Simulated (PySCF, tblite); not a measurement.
# C₇H₁₃FGe: geometry, infrared bands and NMR shifts

Wanted: the infrared bands and NMR shifts of C₇H₁₃FGe (`C[CH2][GeH2][C@]12C[C@H](C1)[C@@H]2F`), by calculation.

The runs use tblite 0.8.0 and PySCF 2.14.0, with density-fitted response routines of our own; the level of theory stands in each step. All values are computed, except where a source is named. Atoms count from 0, in the outputs and in this text.

### 1 The molecule as given

22 atoms, charge 0, multiplicity 1; geometry from: force field or distance geometry start.

Bonds of the start (Å): C0–C1 1.52, C1–Ge2 1.93, Ge2–C3 1.95, C3–C4 1.53, C4–C5 1.53, C5–C6 1.55, C5–C7 1.55, C7–F8 1.39, C6–C3 1.53, C7–C3 1.54, C0–H9 1.12, C0–H10 1.11, C0–H11 1.10, C1–H12 1.10, C1–H13 1.12, Ge2–H14 1.54, Ge2–H15 1.55, C4–H16 1.11, C4–H17 1.12, C5–H18 1.11, C6–H19 1.12, C6–H20 1.12, C7–H21 1.12.

### 2 Optimising the geometry with GFN2-xTB

What the job is given:

```
{"job": {"kind": "relax", "xc": "GFN2-xTB", "basis": "xTB"}, "charge": 0, "multiplicity": 1}
C      2.537600     1.145400     0.084000
C      2.323800    -0.258800    -0.455700
Ge     0.636800    -0.417300    -1.383900
C     -0.858300    -0.260000    -0.146200
C     -2.308600    -0.587400    -0.496000
C     -2.227500    -0.155800     0.971300
C     -1.302600     1.017400     0.562500
C     -0.991200    -1.071100     1.156000
F     -0.123200    -0.720600     2.177300
H      1.739800     1.393200     0.833200
H      2.487800     1.879600    -0.750200
H      3.516500     1.218200     0.581200
H      3.144400    -0.512500    -1.140200
H      2.347300    -0.988000     0.393000
H      0.556800    -1.792700    -2.071500
H      0.513900     0.699300    -2.448600
H     -2.544000    -1.657300    -0.687700
H     -2.811400     0.124100    -1.197800
H     -3.086800    -0.084200     1.675000
H     -0.630400     1.415600     1.369300
H     -1.766400     1.804300    -0.078300
H     -1.164900    -2.172100     1.052600
```

The run is started by

```
> OMP_NUM_THREADS=1 python probes_run.py task.json out
```

One launch serves the whole session: the jobs run in the order shown.

The log of the run:

```text
step      E/eV     max force
  0    -766.92904    2.658
  1    -767.18768    1.082
  2    -767.32150    0.574
  3    -767.35970    0.316
  4    -767.36833    0.218
  5    -767.37345    0.186
  6    -767.37985    0.233
  7    -767.38710    0.242
  8    -767.39335    0.211
  9    -767.39699    0.115
 10    -767.39868    0.078
 11    -767.39978    0.074
 12    -767.40082    0.070
 13    -767.40154    0.059
 14    -767.40195    0.040
 15    -767.40224    0.037
 16    -767.40254    0.040
 17    -767.40294    0.057
 18    -767.40342    0.054
 19    -767.40394    0.052
 20    -767.40444    0.052
 21    -767.40491    0.055
 22    -767.40531    0.052
 23    -767.40565    0.046
 24    -767.40590    0.037
 25    -767.40611    0.030
 26    -767.40627    0.034
 27    -767.40639    0.023
 28    -767.40645    0.020
 29    -767.40650    0.018
 30    -767.40654    0.020
 31    -767.40660    0.026
 32    -767.40666    0.025
 33    -767.40670    0.015
 34    -767.40674    0.015
 35    -767.40679    0.018
 36    -767.40685    0.026
 37    -767.40690    0.023
 38    -767.40694    0.015
 39    -767.40697    0.014
 40    -767.40700    0.017
 41    -767.40703    0.021
 42    -767.40706    0.017
 43    -767.40708    0.009
```

Along the way: (not every step is listed)

```
step  energy from step 0 (eV)  largest force (eV/Å)
   0                   0.0000                2.6578
   1                  -0.2586                1.0823
   2                  -0.3925                0.5736
   3                  -0.4307                0.3156
   4                  -0.4393                0.2178
   5                  -0.4444                0.1862
   6                  -0.4508                0.2332
   7                  -0.4581                0.2416
   8                  -0.4643                0.2107
  11                  -0.4707                0.0741
  14                  -0.4729                0.0399
  17                  -0.4739                0.0566
  20                  -0.4754                0.0524
  23                  -0.4766                0.0457
  26                  -0.4772                0.0336
  29                  -0.4775                0.0185
  32                  -0.4776                0.0247
  35                  -0.4778                0.0181
  38                  -0.4779                0.0153
  39                  -0.4779                0.0145
  40                  -0.4780                0.0173
  41                  -0.4780                0.0209
  42                  -0.4780                0.0169
  43                  -0.4780                0.0094
```

Distances of close pairs at the start and the end, largest changes first:

```
   bond  before (Å)  after (Å)  change (Å)
 C1–Ge2       1.932      1.982      +0.049
Ge2–H15       1.548      1.507      -0.041
 C6–H19       1.123      1.087      -0.036
  C0–H9       1.122      1.088      -0.035
 C4–H17       1.119      1.087      -0.032
Ge2–H14       1.540      1.508      -0.031
 C1–H13       1.119      1.091      -0.028
 C6–H20       1.116      1.088      -0.028
```

The final coordinates are the input of the step that follows.

### 3 Harmonic vibrations with GFN2-xTB

What the job is given:

```
{"job": {"kind": "ir", "xc": "GFN2-xTB", "basis": "xTB"}, "charge": 0, "multiplicity": 1}
C      2.592855     1.158037     0.111429
C      2.392868    -0.241381    -0.455516
Ge     0.673380    -0.434513    -1.421135
C     -0.863956    -0.267369    -0.210960
C     -2.356946    -0.583129    -0.458743
C     -2.289296    -0.143548     1.009335
C     -1.353646     0.985299     0.555452
C     -1.050698    -1.030428     1.108055
F     -0.141747    -0.757195     2.102407
H      1.820611     1.387487     0.842068
H      2.547246     1.904413    -0.680177
H      3.560390     1.239234     0.603476
H      3.210571    -0.489533    -1.134992
H      2.416801    -0.971600     0.354956
H      0.571006    -1.778925    -2.097480
H      0.520067     0.605322    -2.501121
H     -2.613461    -1.623544    -0.655278
H     -2.880365     0.085085    -1.137336
H     -3.108420    -0.077912     1.719803
H     -0.684911     1.393254     1.309091
H     -1.799278     1.775396    -0.045473
H     -1.173483    -2.115064     1.081289
```

The log of the run:

```text
mode    cm-1     km/mol
  1     -16.8      0.91
  2      52.5      0.44
  3      73.9      1.11
  4     138.8      3.32
  5     166.7      1.28
  6     210.9      0.46
  7     240.6      4.44
  8     295.0      5.75
  9     301.1      7.10
 10     400.0     12.66
 11     426.3     37.99
 12     519.1      4.91
 13     553.7     17.07
 14     591.1     26.82
 15     627.4      6.71
 16     653.2    201.58
 17     739.2    170.58
 18     828.1    201.83
 19     863.7      0.97
 20     880.1      8.93
 21     904.1      4.10
 22     959.4     11.71
 23     968.6     15.89
 24     981.7      6.88
 25     990.7      2.34
 26    1007.4      5.02
 27    1009.1      9.36
 28    1041.7     18.82
 29    1060.6     24.71
 30    1068.4      9.81
 31    1088.3     46.69
 32    1113.8     25.43
 33    1123.2      5.63
 34    1148.3      3.00
 35    1194.5      4.44
 36    1210.7     11.44
 37    1223.7     16.49
 38    1228.8      6.09
 39    1246.0      1.08
 40    1255.4      3.82
 41    1330.4     37.88
 42    1412.7      1.61
 43    1455.8      0.30
 44    1489.6      0.58
 45    1495.8      2.56
 46    1502.4      3.43
 47    1519.2      0.47
 48    1924.0    313.09
 49    1992.6    521.19
 50    2951.0     49.20
 51    2951.8     44.75
 52    2967.4     21.20
 53    2984.0     69.70
 54    2988.5    124.09
 55    2999.3     40.16
 56    3011.7     40.20
 57    3015.0     55.70
 58    3019.0     76.49
 59    3020.5      9.82
 60    3033.7     25.33
```

The strongest bands and the atoms that carry them (share of the mass-weighted mode):

```
cm⁻¹  km/mol                                  atoms
 653   201.6                               H14 68 %
 739   170.6  H12 23 %, H13 22 %, H15 16 %, C1 15 %
 828   201.8                     H14 48 %, H15 48 %
1924   313.1                     H14 57 %, H15 42 %
1993   521.2                     H15 56 %, H14 42 %
2984    69.7                     H16 70 %, H18 20 %
2988   124.1                     H18 70 %, H16 20 %
3019    76.5                     H19 46 %, H11 33 %
```

### 4 Nuclear shieldings: PBE0/pcSseg-1

Same as in step 3 but for these lines:

```diff
@@ -1,2 +1,2 @@
-{"job": {"kind": "ir", "xc": "GFN2-xTB", "basis": "xTB"}, "charge": 0, "multiplicity": 1}
+{"job": {"kind": "nmr", "xc": "PBE0", "basis": "pcSseg-1"}, "charge": 0, "multiplicity": 1}
 C      2.592855     1.158037     0.111429
```

Level: GIAO PBE0/pcSseg-1 NMR shielding, non-relativistic, gas phase.

The log of the run:

```text
coarse grid: 81112 points
cycle   1  E = -2450.2844307841  dE =  5.700e-01  |g| = 9.940e-01  |ddm| = 4.252e+00
cycle   2  E = -2450.2317798613  dE =  5.265e-02  |g| = 1.100e+00  |ddm| = 1.281e+00
cycle   3  E = -2450.3839289695  dE = -1.521e-01  |g| = 1.146e-01  |ddm| = 8.446e-01
cycle   4  E = -2450.3858702305  dE = -1.941e-03  |g| = 4.933e-02  |ddm| = 1.230e-01
cycle   5  E = -2450.3862050202  dE = -3.348e-04  |g| = 8.577e-03  |ddm| = 4.572e-02
cycle   6  E = -2450.3862192250  dE = -1.420e-05  |g| = 2.718e-03  |ddm| = 1.064e-02
cycle   7  E = -2450.3862208036  dE = -1.579e-06  |g| = 6.649e-04  |ddm| = 3.062e-03
final grid: 172936 points
cycle   8  E = -2450.3861971259  dE = -8.704e-08  |g| = 8.734e-04  |ddm| = 3.897e-03
cycle   9  E = -2450.3861969558  dE =  1.701e-07  |g| = 1.248e-03  |ddm| = 2.166e-03
cycle  10  E = -2450.3861973004  dE = -3.446e-07  |g| = 9.031e-05  |ddm| = 1.231e-03
cycle  11  E = -2450.3861973021  dE = -1.645e-09  |g| = 2.287e-05  |ddm| = 9.417e-05
cycle  12  E = -2450.3861973022  dE = -8.822e-11  |g| = 4.087e-06  |ddm| = 2.343e-05
converged SCF energy = -2450.3861973022

GIAO shielding tensors (ppm)
atom      isotropic    diamagn.    paramagn.     s11        s22        s33       span
  0 C      173.649     247.009     -73.361    165.217    168.534    187.196     21.979
  1 C      177.721     250.150     -72.429    171.065    178.167    183.930     12.865
  2 Ge    1489.103    2753.359   -1264.256   1414.497   1471.631   1581.181    166.684
  3 C      145.059     243.791     -98.732    123.404    138.041    173.731     50.327
  4 C      146.837     256.394    -109.557    124.680    142.015    173.816     49.136
  5 C      143.800     264.767    -120.967    127.349    134.178    169.873     42.524
  6 C      139.396     246.409    -107.013    118.818    147.588    151.782     32.965
  7 C       84.195     239.893    -155.698     56.850     62.795    132.939     76.089
  8 F      372.725     475.901    -103.176    331.202    375.180    411.793     80.592
  9 H       30.329      31.672      -1.342     24.464     31.325     35.199     10.735
 10 H       30.650      29.659       0.991     26.130     28.941     36.879     10.749
 11 H       30.241      27.447       2.794     25.021     27.051     38.652     13.630
 12 H       30.743      29.254       1.489     24.774     28.624     38.830     14.055
 13 H       30.390      31.580      -1.189     26.368     28.634     36.169      9.802
 14 H       27.870      29.567      -1.697     20.961     23.176     39.473     18.512
 15 H       28.037      29.692      -1.654     21.549     23.388     39.176     17.627
 16 H       30.675      32.474      -1.798     26.450     27.580     37.995     11.544
 17 H       30.061      32.408      -2.347     26.432     28.167     35.583      9.152
 18 H       28.732      34.144      -5.412     23.555     23.865     38.775     15.220
 19 H       28.884      30.768      -1.884     25.319     27.999     33.333      8.013
 20 H       29.890      31.460      -1.570     26.906     27.622     35.142      8.236
 21 H       27.020      31.095      -4.074     22.769     28.211     30.081      7.312
```

It took 1.9 min on 1 thread of Arm Neoverse N1, shared host; peak memory 1.1 GiB.

The references, computed at this level on geometries of the same kind, shield at (ppm): 1H TMS 31.72, 13C TMS 186.9, 19F CFCl3 170.9, 73Ge GeMe4 1331. Their shielding less the atom's gives the shift. The references are single molecules in the gas phase, so shifts against H2O, NH3, PH3, H3PO4 or CFCl3 are not on the usual liquid scales and can be off by tens of ppm. Atoms listed in one row are averaged.

```
       atoms                                environment  σ (ppm)  δ (ppm)
          C7                         sp3 CH bonded to F     84.2    102.7
          C6                          sp3 CH2 in a ring    139.4     47.5
          C5                           sp3 CH in a ring    143.8     43.1
          C3  fully substituted sp3 carbon bonded to Ge    145.1     41.9
          C4                          sp3 CH2 in a ring    146.8     40.1
          C0                              methyl carbon    173.6     13.3
          C1                       sp3 CH2 bonded to Ge    177.7      9.2
         H21          hydrogen on an sp3 CH bonded to F    27.02     4.70
         H14      hydrogen on a germanium bonded to 2 C    27.87     3.85
         H15      hydrogen on a germanium bonded to 2 C    28.04     3.68
         H18            hydrogen on an sp3 CH in a ring    28.73     2.99
         H19           hydrogen on an sp3 CH2 in a ring    28.88     2.83
         H20           hydrogen on an sp3 CH2 in a ring    29.89     1.83
         H17           hydrogen on an sp3 CH2 in a ring    30.06     1.66
         H13        hydrogen on an sp3 CH2 bonded to Ge    30.39     1.33
H9, H10, H11                hydrogen on a methyl carbon    30.41     1.31
         H16           hydrogen on an sp3 CH2 in a ring    30.68     1.04
         H12        hydrogen on an sp3 CH2 bonded to Ge    30.74     0.97
         Ge2               germanium bonded to 2 C, 2 H     1489     -158
          F8                  fluorine on an sp3 carbon    372.7   -201.8
```

The run also stored atomic charges by several schemes (e):

```
atoms  Mulliken    IAO  Hirshfeld  ESP fit
   C0     -0.28  -0.41      -0.12    -0.15
   C1     -0.52  -0.49      -0.14    -0.02
  Ge2      0.56   0.59       0.33     0.21
   C3     -0.64  -0.21      -0.07     0.18
   C4     -0.09  -0.26      -0.07    -0.44
   C5     -0.21  -0.11      -0.03     0.14
   C6     -0.07  -0.26      -0.08    -0.40
   C7      0.32   0.17       0.05    -0.06
   F8     -0.33  -0.33      -0.11    -0.19
```

Mayer bond orders: C0–C1 1.04, C1–Ge2 0.97, Ge2–C3 0.79, C3–C4 0.93, C4–C5 0.93, C5–C6 0.94, C5–C7 0.93, C7–F8 0.89, C6–C3 0.93, C7–C3 0.90.

Ring of atoms C3, C4, C5, C6: NICS(0) -10.2, NICS(1) -11.8, NICS(1)zz -0.6 ppm (means of both faces; NICS(1) differs between them: -18.9 and -4.8).

Ring of atoms C3, C4, C5, C7: NICS(0) -12.9, NICS(1) -18.1, NICS(1)zz -12.9 ppm (means of both faces; NICS(1) differs between them: -29.0 and -7.2).

The two faces differ (NICS(1)zz -7.5 and -18.3 ppm).

In rings of three or four atoms NICS is ruled by the nearby σ bonds, so it says little on aromaticity.

### 5 Outcome

```
                                                              quantity                                                                 value
                             strongest single infrared mode (GFN2-xTB)                                                 1993 cm⁻¹, 521 km/mol
                                          zero-point energy (GFN2-xTB)                                                        110.7 kcal/mol
                                13C shifts against TMS (PBE0/pcSseg-1)                          102.7, 47.5, 43.1, 41.9, 40.1, 13.3, 9.2 ppm
1H shifts against TMS (PBE0/pcSseg-1, means over atoms taken as alike)  4.70, 3.85, 3.68, 2.99, 2.83, 1.83, 1.66, 1.33, 1.31, 1.04, 0.97 ppm
                             73Ge shifts against GeMe4 (PBE0/pcSseg-1)                                                              -158 ppm
                              19F shifts against CFCl3 (PBE0/pcSseg-1)                                                            -201.8 ppm
```

**Reading.** The optimisation took 43 steps and gained 0.478 eV; among the close pairs (by a distance rule), C1–Ge2 changed most, from 1.932 to 1.982 Å. The lowest mode is slightly imaginary (17i cm⁻¹), a soft motion within the noise of the Hessian, so the minimum is not strictly shown. The strongest single mode, at 1993 cm⁻¹, moves mainly H15 and H14. GFN2-xTB is a fitted tight-binding method: band positions and strengths are rough. Its intensities can rank the bands wrongly. C7 (sp3 CH bonded to F) lies farthest downfield among carbon, at 102.7 ppm; pulled downfield by the heteroatom. The most deshielded hydrogen is H21 (hydrogen on an sp3 CH bonded to F), at 4.70 ppm: its carbon carries F, which withdraws density. At PBE0/pcSseg-1: Shielding is most anisotropic at Ge2 (span 167 ppm, paramagnetic term -1264 ppm). Spin-orbit coupling is left out, which matters for shieldings and couplings at and beside the heavy atoms.
